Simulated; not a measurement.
# TaO2: magnetic order and moments, part 3 of 3

Aim, for TaO2: relax the cell, then find which magnetic order is lowest.

DFT PBEsol, scalar-relativistic, plane waves, PAW. Earlier steps stand in the parts before.

## (6) Start: large parallel starting moments

Contents of input.yaml:

```yaml
crystal:
  lattice:
    - [3.0081828755, 0.0, 0.0]
    - [-1.5040914377, 2.6051627894, 0.0]
    - [0.0, 0.0, 5.2777082279]
  atoms:
    - { symbol: Ta, position: [0.0, 0.0, 0.0], spin: 2.5 }
    - { symbol: O, position: [0.3333333333, 0.6666666667, 0.2120769833] }
    - { symbol: O, position: [0.6666666667, 0.3333333333, 0.7879230167] }
basis:
  ecutwfc: 420
kpoints:
  mp_grid: { grid: [18, 18, 8] }
hamiltonian:
  xc: pbesol
scf:
  occupations: { method: gaussian, width: 0.1 }
  lower_state_search: "off"
output:
  forces: true
  stress: true
  eigenvalues: true
  populations: true
magnetization:
  spin_polarized: true
```

On the command line:

```
dft run input.yaml --threads 1 --pin off --max-ram 2560MiB --backend cpu --events-out ev --progress --plain --runs-dir out
```

Output, cut to the lines that bear on the results:

```text
Warning: RAYON_NUM_THREADS=1 ignored (pool sized by the plan → 1); use --threads N
[...]
Pseudopotentials: kind: paw
Pseudopotential: Ta, paw, valence charge 13, recommended cutoff 420 eV (normal), Ta.paw
Pseudopotential: O, paw, valence charge 6, recommended cutoff 420 eV (normal), O.paw
Functional definition: PBEsol
[...]
Crystal: 3 atoms, lattice volume = 41.360 Å³
Basis set: ecut = 420 eV, 785 PW (Γ), exchange–correlation on 48×48×72 points (8 copies of the dense FFT grid, shifted against one another)
[...]
WARN: the starting moments were not kept: the SCF closed with an absolute magnetisation of 1.2e-5 μB, where they sum to 2.5 μB in size (1 site). That is at most 0.1 of that sum. Measured as dr2_m measures the in/out step, that magnetisation stands 2.9e-11 eV from none, at or under the [...]
--- Stress (GPa, compression-positive) ---
       -0.003908       0.000000      -0.000000
        0.000000      -0.003908      -0.000000
       -0.000000       0.000000       0.035492
  P = ⅓ Tr σ = 0.0092 GPa (0.092 kbar)
--- Band table (eV; the first three rows and the last of 532) ---
  k-point 0 ↑: bands = ["-59.1011", "-25.7101", "-25.3555", "-25.3555", "-10.5535", "-8.6156", "2.4239", "3.3188", "3.3188", "6.4630", "6.6330", "6.6330", "10.8660", "10.8660", "12.3546", "13.1787", "16.0298", "16.0298"]
[...]
--- Löwdin populations: 3 sites ---
  site symbol       q [e]    m [muB]
     0     Ta     11.6471    -0.0000
     1      O      6.6044    -0.0000
     2      O      6.6044    -0.0000
  spilling = 0.005761 (of n_electrons = 25.000000)
```

Run time: 84 s. Hardware: 1 thread of Intel Xeon at 2.50GHz (Skylake/Cascade Lake), shared host; peak memory 0.56 GiB.

This run gives -3643.3938 eV/atom at zero smearing, pressure 0.01 GPa and no gap on the mesh. The moments have vanished. The log warns that the starting moments were lost.

## (7) Start: antiferromagnetic, doubled cell, propagation vector (0, 0, 1/2)

Contents of input.yaml:

```yaml
crystal:
  lattice:
    - [3.0081828755, 0.0, 0.0]
    - [-1.5040914377, 2.6051627894, 0.0]
    - [0.0, 0.0, 10.5554164559]
  atoms:
    - { symbol: Ta, position: [1.0, 1.0, 1.0], spin: 1.0 }
    - { symbol: O, position: [0.3333333333, 0.6666666667, 0.1060384917] }
    - { symbol: O, position: [0.6666666667, 0.3333333333, 0.3939615083] }
    - { symbol: Ta, position: [1.0, 1.0, 0.5], spin: -1.0 }
    - { symbol: O, position: [0.3333333333, 0.6666666667, 0.6060384917] }
    - { symbol: O, position: [0.6666666667, 0.3333333333, 0.8939615083] }
basis:
  ecutwfc: 420
kpoints:
  mp_grid: { grid: [18, 18, 4] }
hamiltonian:
  xc: pbesol
scf:
  occupations: { method: gaussian, width: 0.1 }
  lower_state_search: "off"
output:
  forces: true
  stress: true
  eigenvalues: true
  populations: true
magnetization:
  spin_polarized: true
```

On the command line:

```
dft run input.yaml --threads 1 --pin off --max-ram 2560MiB --backend cpu --events-out ev --progress --plain --runs-dir out
```

Output, cut to the lines that bear on the results:

```text
Warning: RAYON_NUM_THREADS=1 ignored (pool sized by the plan → 1); use --threads N
[...]
Pseudopotentials: kind: paw
Pseudopotential: Ta, paw, valence charge 13, recommended cutoff 420 eV (normal), Ta.paw
Pseudopotential: O, paw, valence charge 6, recommended cutoff 420 eV (normal), O.paw
Functional definition: PBEsol
[...]
Crystal: 6 atoms, lattice volume = 82.721 Å³
Basis set: ecut = 420 eV, 1559 PW (Γ), exchange–correlation on 48×48×144 points (8 copies of the dense FFT grid, shifted against one another)
[...]
WARN: the starting moments were not kept: the SCF closed with an absolute magnetisation of 2.3e-5 μB, where they sum to 2 μB in size (2 sites). That is at most 0.1 of that sum. Measured as dr2_m measures the in/out step, that magnetisation stands 4.9e-11 eV from none, at or under the [...]
  atom   6  O     -0.00000000    -0.00000000    -0.00016819
[...]
--- Stress (GPa, compression-positive) ---
       -0.003886       0.000000       0.000000
        0.000000      -0.003886       0.000000
        0.000000       0.000000       0.035469
  P = ⅓ Tr σ = 0.0092 GPa (0.092 kbar)
--- Band table (eV; the first three rows and the last of 276) ---
[...]
--- Löwdin populations: 6 sites ---
  site symbol       q [e]    m [muB]
     0     Ta     11.6471    -0.0000
     1      O      6.6044    -0.0000
     2      O      6.6044     0.0000
     3     Ta     11.6471     0.0000
     4      O      6.6044     0.0000
     5      O      6.6044    -0.0000
  spilling = 0.005761 (of n_electrons = 50.000000)
```

Wall time 67 s (1 thread of Intel Xeon at 2.50GHz (Skylake/Cascade Lake), shared host); peak memory 0.68 GiB.

This run gives -3643.3938 eV/atom at zero smearing, pressure 0.01 GPa and no gap on the mesh. The moments have vanished. The log warns that the starting moments were lost.

## (8) Which state is lowest

All runs keep the base geometry. A propagation vector, in units of the reciprocal vectors, doubles the cell. Energies are extrapolated to zero smearing. Site moments are spin moments in atom-centred spheres that scale with the neighbour distance.

```tsv
start	ends	energy above the lowest (meV/atom)	site moments (μB)	gap on the mesh (eV)	pressure (GPa)	CPU time
no spin	non-magnetic (imposed)	0.00	none	metal	0.0	19 s
large parallel starting moments	non-magnetic	0.00	none over 0.05	metal	0.0	84 s
antiferromagnetic, doubled cell, propagation vector (0, 0, 1/2)	non-magnetic	0.00	none over 0.05	metal	0.0	67 s
```

## (9) Summary of results

What follows sums up all 3 parts. Changes of volume or cell count from the first structure of part 1.

| quantity | value |
| --- | --- |
| relaxed cell | a = 3.008 Å, b = 3.008 Å, c = 5.278 Å, α = 90.00°, β = 90.00°, γ = 120.00° |
| space group (0.01 Å) | P-3m1 (No. 164) |
| volume | 13.79 Å³/atom |
| formation energy (elements from runs with the same settings, not shown) | -2.37 eV/atom |
| magnetic state | non-magnetic from all starts in the table |

**Reading.** The cell grew by 24.7 % in volume on relaxing. The shape changed too: the edges of the input's cell moved by +4.1, +4.1, +15.0 %. No start in the table keeps a moment. The runs treat Ta without spin-orbit coupling. 
